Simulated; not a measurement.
**S: which structure is lowest**

Aim: relax 2 candidate structures of S by the same steps and rank them by energy.

Program: an electronic-structure code. Level of theory: DFT r2SCAN, scalar-relativistic, plane waves, PAW. These are calculated values, not measurements.

## 1. Starting point

It takes space group Cmce (No. 64, orthorhombic). Conventional cell: a = 5.162 Å, b = 8.749 Å, c = 5.169 Å, α = 90.00°, β = 90.00°, γ = 90.00°. S (site symmetry m) has 7 S at 2.79 to 3.20 Å as nearest neighbours.

Coordinates:

```cif
data_structure
_symmetry_space_group_name_H-M 'P 1'
_symmetry_Int_Tables_number 1
_cell_length_a 5.0793
_cell_length_b 5.0793
_cell_length_c 5.1692
_cell_angle_alpha 90.000
_cell_angle_beta 90.000
_cell_angle_gamma 118.916
_cell_volume 116.74
loop_
_atom_site_label
_atom_site_type_symbol
_atom_site_fract_x
_atom_site_fract_y
_atom_site_fract_z
_atom_site_occupancy
S1 S 0.15250 0.84750 0.07850 1
S2 S 0.65250 0.34750 0.42150 1
S3 S 0.84750 0.15250 0.92150 1
S4 S 0.34750 0.65250 0.57850 1
```

This is candidate A: alpha-gallium type (Cmce, No. 64).

## 2. Quick check of gap, pressure and forces (candidate A)

input.yaml

```yaml
crystal:
  lattice:
    - [2.5811687312, -4.374602327, 0.0]
    - [2.5811687312, 4.374602327, 0.0]
    - [0.0, 0.0, 5.1692042514]
  atoms:
    - { symbol: S, position: [0.1525, 0.8475, 0.0785] }
    - { symbol: S, position: [0.6525, 0.3475, 0.4215] }
    - { symbol: S, position: [0.8475, 0.1525, 0.9215] }
    - { symbol: S, position: [0.3475, 0.6525, 0.5785] }
basis:
  ecutwfc: 500
kpoints:
  mp_grid: { grid: [4, 4, 4] }
hamiltonian:
  xc: r2scan
scf:
  occupations: { method: gaussian, width: 0.1 }
  lower_state_search: "off"
output:
  forces: true
  stress: true
  eigenvalues: true
```

The program printed, shortened:

```text
[...]
SCF converged after 6 iterations
Free energy (F): -3616.528382 eV
[...]
E sigma→0 (E₀):  -3616.517172 eV
Entropy (-TS):   -0.022419 eV (-5.605 meV/atom)
Fermi energy:    1.563335 eV
[...]
--- Forces (eV/Å), atoms counted from 1 ---
  atom   1  S      0.00000000     1.09698455    -0.09539863
  atom   2  S      0.00000000     1.09698455     0.09539863
  atom   3  S      0.00000000    -1.09698455     0.09539863
  atom   4  S      0.00000000    -1.09698455    -0.09539863
[...]
--- Stress (GPa, compression-positive) ---
      -10.719380       0.000000       0.000000
        0.000000     -17.096579       0.000000
        0.000000       0.000000      -8.431701
  P = ⅓ Tr σ = -12.0826 GPa (-120.826 kbar)
--- Band table (eV; the first three rows and the last of 21) ---
  k-point 0: bands = ["-12.2741", "-10.4820", "-9.6577", "-9.6046", "-1.9591", "-1.7171", "-1.6181", "-0.6590", "-0.2233", "-0.0953", "1.1676", "1.5816", "1.8014", "2.0808", "2.1741", "2.2762"]
[...]
```

It took 3.8 s on 1 thread of an x86-64 CPU, shared host; peak memory 0.76 GiB.

Read-out: pressure -12.1 GPa, largest force 1.10 eV/Å, gap on this mesh none (metal). With stress or forces this large, a rough relaxation on a coarse mesh goes ahead of the careful one.

## 3. Coarse relaxation (candidate A)

Edit input.yaml of step 2 so:

```diff
@@ -23 +23,6 @@
   eigenvalues: true
+relax:
+  adjacent_minimum: "off"
+  f_tol: 0.04
+  max_steps: 70
+  cell: { stress_tol: 0.4 }
```

The program printed:

```text
Warning: RAYON_NUM_THREADS=1 ignored (pool sized by the plan → 1); use --threads N
Engine: dft, x86_64-unknown-linux-gnu
Pseudopotentials: kind: paw
Pseudopotential: S, paw, valence charge 6, recommended cutoff 500 eV (meta_gga), S.paw
Functional definition: r2SCAN
  parameter k0 = 0.174
  parameter k1 = 0.065
  parameter a1 = 4.9479
  exchange = r2scan_x(k0 = k0, k1 = k1, a1 = a1)
  correlation = r2scan_c
Crystal: 4 atoms, lattice volume = 116.737 Å³
Basis set: ecut = 500 eV, 2981 PW (Γ), exchange–correlation on 160×160×160 points (64 copies of the dense FFT grid, shifted against one another)
Bands: 16, of which v1, the nominal top of the filled ones, is band 12 counted from 1 (11 counted from 0)
Symmetry: 8 space group operations
Space group: Cmce (ITA 64), of the structure as read, at distance tolerance 4.9e-5 Å
k-points: 21 of 64
Non-local potential: S, projectors of the file, l = 0: 2, l = 1: 2, l = 2: 2
PAW form: soft (Blöchl's): semilocal exchange-correlation on the pseudo side does not see the compensation charge
PAW frozen core: S, regenerated for the run's functional (the file was generated under x = pbe(κ = 0.804, μ = 0.2195149727645171), c = pbe(β = 0.06672455060314922))
PAW one-centre angular grid: S, 302 points (default); XC on 160 Gauss nodes
Initial density: superposition of atomic densities (neutral atoms: chi_scale 0, normalization atom), corrected by the library's trained network
Initial wavefunctions: pseudopotential atomic-orbital guess
Functional: x = r2scan, c = r2scan; τ floored in thin density (d = 2e-4 eV/Å³)
SCF iter   1: F=-3616.522521 eV  HF=-3616.522469 eV  |F-HF|=5.21e-5  |Δ(HF+E_count)|=         —  Δρ=4.67e-3  dr2=2.25e-2  dr2_τ=2.04e-2  ethr=1.77e-3  ⟨swp⟩=7.0  Hψ=1829  notcnv=0
preconditioner: auto → LDOS  [metal: Δε(μ)=0.062 eV  Ē_g=6.276 eV  σ=0.100 eV  W_gap=0.32  n_scr=20 (ndim 8)  ℏωp=16.8 eV  f_vac=0.028  D(μ)=4.48/eV (n_scr^D=28)  β→1.0]
SCF iter   2: F=-3616.528131 eV  HF=-3616.526935 eV  |F-HF|=1.20e-3  |Δ(HF+E_count)|=   4.47e-3  Δρ=1.02e-3  dr2=5.86e-4  dr2_τ=2.07e-4  ethr=9.35e-5  ⟨swp⟩=2.0  Hψ=848  notcnv=0
SCF iter   3: F=-3616.528357 eV  HF=-3616.528290 eV  |F-HF|=6.72e-5  |Δ(HF+E_count)|=   1.35e-3  Δρ=2.38e-4  dr2=7.10e-5  dr2_τ=2.24e-6  ethr=2.44e-6  ⟨swp⟩=2.0  Hψ=678  notcnv=0
SCF iter   4: F=-3616.528378 eV  HF=-3616.528380 eV  |F-HF|=2.19e-6  |Δ(HF+E_count)|=   9.03e-5  Δρ=1.00e-4  dr2=1.46e-5  dr2_τ=3.36e-7  ethr=2.96e-7  ⟨swp⟩=2.0  Hψ=593  notcnv=0
SCF iter   5: F=-3616.528382 eV  HF=-3616.528382 eV  |F-HF|=3.55e-7  |Δ(HF+E_count)|=   1.92e-6  Δρ=2.26e-5  dr2=8.91e-7  dr2_τ=2.53e-8  ethr=6.08e-8  ⟨swp⟩=2.1  Hψ=541  notcnv=0
SCF iter   6: F=-3616.528382 eV  HF=-3616.528382 eV  |F-HF|=4.97e-8  |Δ(HF+E_count)|=   7.54e-8  Δρ=5.06e-6  dr2=2.52e-8  dr2_τ=1.15e-9  ethr=4.17e-10  ⟨swp⟩=6.0  Hψ=1694  notcnv=0
SCF 1 converged in 6 iterations: F = -3616.528382 eV  dr2 = 2.52e-8
relax step   1: F+E_penalty+E_count = -3616.52838209 eV  Δ(F+E_penalty+E_count) = +0.000e0 eV  max|allowed force component| = 1.097e0 eV/Å  Δτ_max = 0.0000 Å  P = -12.083 GPa  Ω = 116.737 Å³  (6 SCF iters, dr2 threshold 1.00e-7 eV, accepted)
Crystal: 4 atoms, lattice volume = 103.809 Å³
Basis set: ecut = 500 eV, 2617 PW (Γ), exchange–correlation on 160×160×160 points (64 copies of the dense FFT grid, shifted against one another)
Initial density: handed on by an earlier stage of this run
Initial wavefunctions: those handed on with the density
iter 1 solved again at ethr=1.14e-4 eV; its pass at ethr=3.10e-3 eV (dr2=2.74e-2 eV) is discarded
SCF iter   1: F=-3618.040306 eV  HF=-3618.078658 eV  |F-HF|=3.84e-2  |Δ(HF+E_count)|=         —  Δρ=6.66e-3  dr2=2.59e-2  dr2_τ=9.06e-2  ethr=1.14e-4  ⟨swp⟩=1.0  Hψ=2254  notcnv=0
preconditioner: auto → Kerker (q_TF=auto, 2.137 Å⁻¹)  [metal: Δε(μ)=0.028 eV  Ē_g=6.952 eV  σ=0.100 eV  W_gap=0.16  n_scr=20 (ndim 8)  ℏωp=17.9 eV  f_vac=0.009  D(μ)=5.12/eV (n_scr^D=56)]
SCF iter   2: F=-3618.054302 eV  HF=-3618.054397 eV  |F-HF|=9.53e-5  |Δ(HF+E_count)|=   2.43e-2  Δρ=4.06e-3  dr2=1.03e-2  dr2_τ=1.40e-4  ethr=1.08e-4  ⟨swp⟩=2.0  Hψ=756  notcnv=0
SCF iter   3: F=-3618.054848 eV  HF=-3618.054103 eV  |F-HF|=7.44e-4  |Δ(HF+E_count)|=   2.94e-4  Δρ=4.36e-4  dr2=1.61e-4  dr2_τ=2.44e-5  ethr=4.30e-5  ⟨swp⟩=2.0  Hψ=676  notcnv=0
SCF iter   4: F=-3618.054954 eV  HF=-3618.054910 eV  |F-HF|=4.36e-5  |Δ(HF+E_count)|=   8.07e-4  Δρ=2.06e-4  dr2=4.75e-5  dr2_τ=1.29e-6  ethr=6.70e-7  ⟨swp⟩=2.0  Hψ=593  notcnv=0
SCF iter   5: F=-3618.054963 eV  HF=-3618.054962 eV  |F-HF|=1.37e-6  |Δ(HF+E_count)|=   5.17e-5  Δρ=3.55e-5  dr2=1.88e-6  dr2_τ=1.73e-7  ethr=1.98e-7  ⟨swp⟩=2.0  Hψ=593  notcnv=0
SCF iter   6: F=-3618.054964 eV  HF=-3618.054964 eV  |F-HF|=8.77e-8  |Δ(HF+E_count)|=   1.63e-6  Δρ=9.98e-6  dr2=1.22e-7  dr2_τ=4.06e-9  ethr=1.67e-9  ⟨swp⟩=5.2  Hψ=1550  notcnv=0
SCF 2 converged in 6 iterations: F = -3618.054964 eV  dr2 = 1.22e-7
relax step   2: F+E_penalty+E_count = -3618.05496361 eV  Δ(F+E_penalty+E_count) = -1.527e0 eV  max|allowed force component| = 2.148e0 eV/Å  Δτ_max = 0.0734 Å  P = -11.677 GPa  Ω = 103.809 Å³  energy of the carried Pulay correction = +1.440e-3 eV  (6 SCF iters, dr2 threshold 4.00e-7 eV, accepted)
Crystal: 4 atoms, lattice volume = 91.371 Å³
Basis set: ecut = 500 eV, 2331 PW (Γ), exchange–correlation on 160×160×160 points (64 copies of the dense FFT grid, shifted against one another)
iter 1 solved again at ethr=2.00e-4 eV; its pass at ethr=3.10e-3 eV (dr2=4.81e-2 eV) is discarded
SCF iter   1: F=-3620.133788 eV  HF=-3620.223918 eV  |F-HF|=9.01e-2  |Δ(HF+E_count)|=         —  Δρ=7.43e-3  dr2=4.89e-2  dr2_τ=2.11e-1  ethr=2.00e-4  ⟨swp⟩=1.0  Hψ=2445  notcnv=0
preconditioner: auto → Kerker (q_TF=auto, 2.183 Å⁻¹)  [metal: Δε(μ)=0.044 eV  Ē_g=8.139 eV  σ=0.100 eV  W_gap=0.24  n_scr=20 (ndim 8)  ℏωp=19.0 eV  f_vac=0.000  D(μ)=2.38/eV (n_scr^D=20)]
SCF iter   2: F=-3620.155720 eV  HF=-3620.159445 eV  |F-HF|=3.72e-3  |Δ(HF+E_count)|=   6.45e-2  Δρ=4.77e-3  dr2=2.08e-2  dr2_τ=4.13e-4  ethr=2.00e-4  ⟨swp⟩=2.0  Hψ=756  notcnv=0
SCF iter   3: F=-3620.159804 eV  HF=-3620.158863 eV  |F-HF|=9.41e-4  |Δ(HF+E_count)|=   5.81e-4  Δρ=6.93e-4  dr2=3.77e-4  dr2_τ=4.70e-5  ethr=8.65e-5  ⟨swp⟩=2.0  Hψ=600  notcnv=0
SCF iter   4: F=-3620.159991 eV  HF=-3620.159931 eV  |F-HF|=6.03e-5  |Δ(HF+E_count)|=   1.07e-3  Δρ=3.03e-4  dr2=7.44e-5  dr2_τ=2.54e-6  ethr=1.57e-6  ⟨swp⟩=2.0  Hψ=591  notcnv=0
SCF iter   5: F=-3620.160002 eV  HF=-3620.160000 eV  |F-HF|=1.91e-6  |Δ(HF+E_count)|=   6.92e-5  Δρ=5.56e-5  dr2=3.87e-6  dr2_τ=1.92e-7  ethr=3.10e-7  ⟨swp⟩=2.2  Hψ=531  notcnv=0
SCF iter   6: F=-3620.160003 eV  HF=-3620.160003 eV  |F-HF|=1.08e-7  |Δ(HF+E_count)|=   2.55e-6  Δρ=1.29e-5  dr2=1.57e-7  dr2_τ=3.82e-9  ethr=1.67e-9  ⟨swp⟩=6.9  Hψ=1700  notcnv=0
SCF 3 converged in 6 iterations: F = -3620.160003 eV  dr2 = 1.57e-7
relax step   3: F+E_penalty+E_count = -3620.16000295 eV  Δ(F+E_penalty+E_count) = -2.105e0 eV  max|allowed force component| = 3.396e0 eV/Å  Δτ_max = 0.1131 Å  P = -7.942 GPa  Ω = 91.371 Å³  energy of the carried Pulay correction = +3.139e-3 eV  (6 SCF iters, dr2 threshold 4.00e-7 eV, accepted)
[... from here on, the SCF cycles and remarks between the steps are left out ...]
relax step   4: F+E_penalty+E_count = -3621.58183957 eV  Δ(F+E_penalty+E_count) = -1.422e0 eV  max|allowed force component| = 1.870e0 eV/Å  Δτ_max = 0.1943 Å  P = -3.996 GPa  Ω = 94.159 Å³  energy of the carried Pulay correction = +2.725e-3 eV  (6 SCF iters, dr2 threshold 4.00e-7 eV, accepted)
relax step   5: F+E_penalty+E_count = -3620.20597308 eV  Δ(F+E_penalty+E_count) = +1.376e0 eV  max|allowed force component| = 8.907e0 eV/Å  Δτ_max = 0.1917 Å  P = +17.515 GPa  Ω = 97.264 Å³  energy of the carried Pulay correction = +2.289e-3 eV  (7 SCF iters, dr2 threshold 4.00e-7 eV, rejected (line search))
relax step   6: F+E_penalty+E_count = -3621.78726103 eV  Δ(F+E_penalty+E_count) = -2.054e-1 eV  max|allowed force component| = 1.046e0 eV/Å  Δτ_max = 0.0578 Å  P = -2.782 GPa  Ω = 98.219 Å³  energy of the carried Pulay correction = +2.159e-3 eV  (9 SCF iters, accepted)
relax step   7: F+E_penalty+E_count = -3621.92668460 eV  Δ(F+E_penalty+E_count) = -1.394e-1 eV  max|allowed force component| = 8.159e-1 eV/Å  Δτ_max = 0.0965 Å  P = +0.896 GPa  Ω = 98.487 Å³  energy of the carried Pulay correction = +2.123e-3 eV  (6 SCF iters, dr2 threshold 4.00e-7 eV, accepted)
relax step   8: F+E_penalty+E_count = -3622.19397476 eV  Δ(F+E_penalty+E_count) = -2.673e-1 eV  max|allowed force component| = 1.730e-1 eV/Å  Δτ_max = 0.1500 Å  P = -0.397 GPa  Ω = 94.369 Å³  energy of the carried Pulay correction = +2.695e-3 eV  (6 SCF iters, dr2 threshold 4.00e-7 eV, accepted)
relax step   9: F+E_penalty+E_count = -3622.39407670 eV  Δ(F+E_penalty+E_count) = -2.001e-1 eV  max|allowed force component| = 2.101e-1 eV/Å  Δτ_max = 0.0901 Å  P = -0.009 GPa  Ω = 90.853 Å³  energy of the carried Pulay correction = +3.218e-3 eV  (7 SCF iters, dr2 threshold 4.00e-7 eV, accepted)
relax step  10: F+E_penalty+E_count = -3622.45055897 eV  Δ(F+E_penalty+E_count) = -5.648e-2 eV  max|allowed force component| = 8.452e-2 eV/Å  Δτ_max = 0.0711 Å  P = -0.029 GPa  Ω = 92.568 Å³  energy of the carried Pulay correction = +2.959e-3 eV  (6 SCF iters, dr2 threshold 4.00e-7 eV, accepted)
relax step  11: F+E_penalty+E_count = -3622.46022322 eV  Δ(F+E_penalty+E_count) = -9.664e-3 eV  max|allowed force component| = 1.793e-2 eV/Å  Δτ_max = 0.0338 Å  P = +0.031 GPa  Ω = 91.731 Å³  energy of the carried Pulay correction = +3.084e-3 eV  (5 SCF iters, dr2 threshold 4.00e-7 eV, accepted)
Basis set: ecut = 500 eV, 2335 PW (Γ), exchange–correlation on 160×160×144 points (64 copies of the dense FFT grid, shifted against one another)
Initial wavefunctions: pseudopotential atomic-orbital guess (no wavefunctions were taken with the density)
iter 1 solved again at ethr=2.23e-7 eV; its pass at ethr=3.10e-3 eV (dr2=5.36e-5 eV) is discarded
SCF iter   1: F=-3622.458430 eV  HF=-3622.458394 eV  |F-HF|=3.58e-5  |Δ(HF+E_count)|=         —  Δρ=1.85e-4  dr2=2.09e-6  dr2_τ=1.24e-5  ethr=2.23e-7  ⟨swp⟩=3.3  Hψ=3094  notcnv=0
preconditioner: auto → Resta (q_TF=auto, 2.182 Å⁻¹)  ε∞=4.7  [insulator: Δε(μ)=0.174 eV  Ē_g=9.870 eV  σ=0.100 eV  W_gap=0.78  n_scr=20 (ndim 8)  ℏωp=19.0 eV  f_vac=0.000  D(μ)=1.03/eV (n_scr^D=4)  ε∞_Penn≈4.7]
SCF iter   2: F=-3622.458431 eV  HF=-3622.458423 eV  |F-HF|=8.38e-6  |Δ(HF+E_count)|=   2.85e-5  Δρ=9.56e-5  dr2=5.71e-7  dr2_τ=1.62e-6  ethr=8.70e-9  ⟨swp⟩=2.0  Hψ=578  notcnv=0
SCF iter   3: F=-3622.458431 eV  HF=-3622.458431 eV  |F-HF|=2.34e-8  |Δ(HF+E_count)|=   8.63e-6  Δρ=3.68e-6  dr2=6.66e-9  dr2_τ=2.16e-9  ethr=2.38e-9  ⟨swp⟩=2.0  Hψ=591  notcnv=0
SCF iter   4: F=-3622.458431 eV  HF=-3622.458431 eV  |F-HF|=1.06e-9  |Δ(HF+E_count)|=   2.51e-8  Δρ=1.27e-6  dr2=1.25e-9  dr2_τ=9.89e-11  ethr=1.07e-11  ⟨swp⟩=6.2  Hψ=1566  notcnv=0
SCF 12 converged in 4 iterations: F = -3622.458431 eV  dr2 = 1.25e-9
relax step  12: F+E_penalty+E_count = -3622.45843147 eV  Δ(F+E_penalty+E_count) = +1.792e-3 eV  max|allowed force component| = 1.787e-2 eV/Å  Δτ_max = 0.0000 Å  P = +0.014 GPa  Ω = 91.731 Å³  stress off target by 2.82e-1 GPa  SCF on the basis re-selected at this cell (its energy is not comparable with the rows above)  (4 SCF iters)
basis re-selected at this cell: Δ(F+E_penalty+E_count) = +1.792e-3 eV, ΔP = -0.017 GPa vs the last step (what re-selecting the basis moved, of the pressure what is left beyond the Pulay correction that the steps carried, after the strain that the cell walked since its last selection, with what the two solves' SCF thresholds leave and, on support functions, any second-order correction that the steps lacked; it is no measure of the basis error at this ecutwfc). The dense FFT grid was sized anew with the basis: this SCF ran on 40×40×36 points, the steps before it on 40×40×40, so part of this shift can come from that change (see relax.cell in the input reference). This SCF's stress stands 2.82e-1 GPa from its target on what of the cell is left free (relax.cell.stress_tol is 4.00e-1 GPa) and its largest allowed force component is 1.79e-2 eV/Å (relax.f_tol is 4.00e-2 eV/Å): within both
SCF converged after 4 iterations
Free energy (F): -3622.458431 eV
Harris-Foulkes:  -3622.458431 eV  (|F-HF|=1.06e-9)
Internal energy: -3622.453291 eV  (E = F + TS)
E sigma→0 (E₀):  -3622.455861 eV
Entropy (-TS):   -0.005140 eV (-1.285 meV/atom)
Fermi energy:    4.185272 eV
--- Per-component energies (eV) ---
  E_band       = -61.410416
  E_kinetic    = 419.338189
  E_local      = -567.911446  (includes V_loc(G=0)·N_el)
  E_nonlocal   = 115.250383
  E_hartree    = 172.868087
  E_xc         = -361.602731
  E_vxc        = -371.940058  (∫ρ·V_xc dr)
  E_paw        = -2437.727540  (= ΣΔE_a)
  E_vpaw       = -20.319444  (= ΣTr[D̂ρ^β])
  E_aug_tail   = 0.000004  (compensation charges beyond the density's cutoff)
  E_vtau       = 18.435971  (kinetic-family band-sum trace: ∫τ·v_τ [+ j·A + Jᵃ·Aᵃ] dr)
  E_ewald      = -962.229170
  E_core_change = -0.439067  (= ΣΔE_core)
  E_smearing   = -0.005140  (= −TS)
  E_closure    = -0.000000  (closes the sum)
  Σ components = -3622.458431   (vs F -3622.458431, Δ=0.00e0)
--- Forces (eV/Å), atoms counted from 1 ---
  atom   1  S      0.00000000     0.01747323     0.01787009
  atom   2  S      0.00000000     0.01747323    -0.01787009
  atom   3  S      0.00000000    -0.01747323    -0.01787009
  atom   4  S      0.00000000    -0.01747323     0.01787009
  max |Σ_I F_I| component: 1.04e-17 eV/Å
--- Stress (GPa, compression-positive) ---
       -0.200823       0.000000       0.000000
        0.000000      -0.040163       0.000000
        0.000000       0.000000       0.282341
  P = ⅓ Tr σ = 0.0138 GPa (0.138 kbar)
--- Band table (eV; the first three rows and the last of 21) ---
  k-point 0: bands = ["-13.1453", "-11.4900", "-6.9374", "-5.1116", "-2.2778", "-1.5133", "-0.5660", "0.0188", "2.4404", "2.7673", "2.7989", "2.9557", "5.9626", "6.3630", "8.9938", "9.8836"]
  k-point 1: bands = ["-12.9365", "-11.7739", "-6.7105", "-5.4298", "-2.0761", "-1.3794", "-0.2458", "-0.0083", "1.8099", "1.9736", "3.1293", "3.2990", "5.2816", "5.5805", "9.9099", "10.1826"]
  k-point 2: bands = ["-12.3917", "-12.3917", "-6.1143", "-6.1143", "-1.6011", "-1.6011", "0.6458", "0.6458", "0.6507", "0.6507", "4.0543", "4.0543", "4.2644", "4.2644", "10.4478", "10.4478"]
  k-point 20: bands = ["-12.3017", "-12.3017", "-6.7480", "-6.7480", "-0.2667", "-0.2667", "0.4185", "0.4185", "0.5780", "0.5780", "4.2629", "4.2629", "4.7672", "4.7672", "8.0319", "8.0319"]
--- Relaxed structure (11 steps of the walk, 10 accepted, 1 SCFs on fresh bases) ---
  F+E_penalty+E_count = -3622.45843147 eV   max|allowed force component| = 1.787e-2 eV/Å   (the final SCF, on the basis selected at the relaxed cell)
  cell:  # Å, volume = 91.7312 Å³
    - [2.050125149968537, -4.891229593096735, 0.0]
    - [2.050125149968537, 4.891229593096735, 0.0]
    - [0.0, 0.0, 4.573919300848233]
  atoms:
    - { symbol: S, position: [0.09611150841239496, 0.9038884915876053, -0.0010605867407922826] }
    - { symbol: S, position: [0.596111508412395, 0.4038884915876052, 0.5010605867407921] }
    - { symbol: S, position: [0.9038884915876053, 0.09611150841239496, 1.0010605867407922] }
    - { symbol: S, position: [0.4038884915876052, 0.596111508412395, 0.4989394132592078] }
```

It took 45 s on 1 thread of an x86-64 CPU, shared host; peak memory 0.78 GiB.

The steps of the relaxation:

| step | E - E(step 1) (eV/cell) | largest force component (eV/Å) | pressure (GPa) | volume (Å³) |
| --- | --- | --- | --- | --- |
| 1 | 0.0000 | 1.0970 | -12.08 | 116.74 |
| 2 | -1.5266 | 2.1479 | -11.68 | 103.81 |
| 3 | -3.6316 | 3.3960 | -7.94 | 91.37 |
| 4 | -5.0535 | 1.8697 | -4.00 | 94.16 |
| 5 | -3.6776 | 8.9067 | 17.52 | 97.26 |
| 6 | -5.2589 | 1.0459 | -2.78 | 98.22 |
| 7 | -5.3983 | 0.8159 | 0.90 | 98.49 |
| 8 | -5.6656 | 0.1730 | -0.40 | 94.37 |
| 9 | -5.8657 | 0.2101 | -0.01 | 90.85 |
| 10 | -5.9222 | 0.0845 | -0.03 | 92.57 |
| 11 | -5.9318 | 0.0179 | 0.03 | 91.73 |
| 12 | -5.9300 | 0.0179 | 0.01 | 91.73 |

Step 1 is the start. Step 12 repeats the geometry before it on a plane-wave basis chosen anew for that cell, so its energy need not be comparable with the rows above. The walk judges its steps with a correction for the finite basis (Pulay term) that this column leaves out, so accepted steps can climb here and lower ones be refused.

Lengths and angles in the start's conventional setting:

|  | before | after | change |
| --- | --- | --- | --- |
| a (Å) | 5.162 | 4.100 | -20.6 % |
| b (Å) | 8.749 | 9.782 | +11.8 % |
| c (Å) | 5.169 | 4.574 | -11.5 % |
| volume (Å³/atom) | 29.18 | 22.93 | -21.4 % |
| shortest distance (Å) | 2.789 | 1.880 | -32.6 % |
| space group (0.01 Å) | Cmce | Cmce | same |

The run keeps the 8 symmetry operations of the start, so it could not have lowered the symmetry.

[end of part 1 of 3]
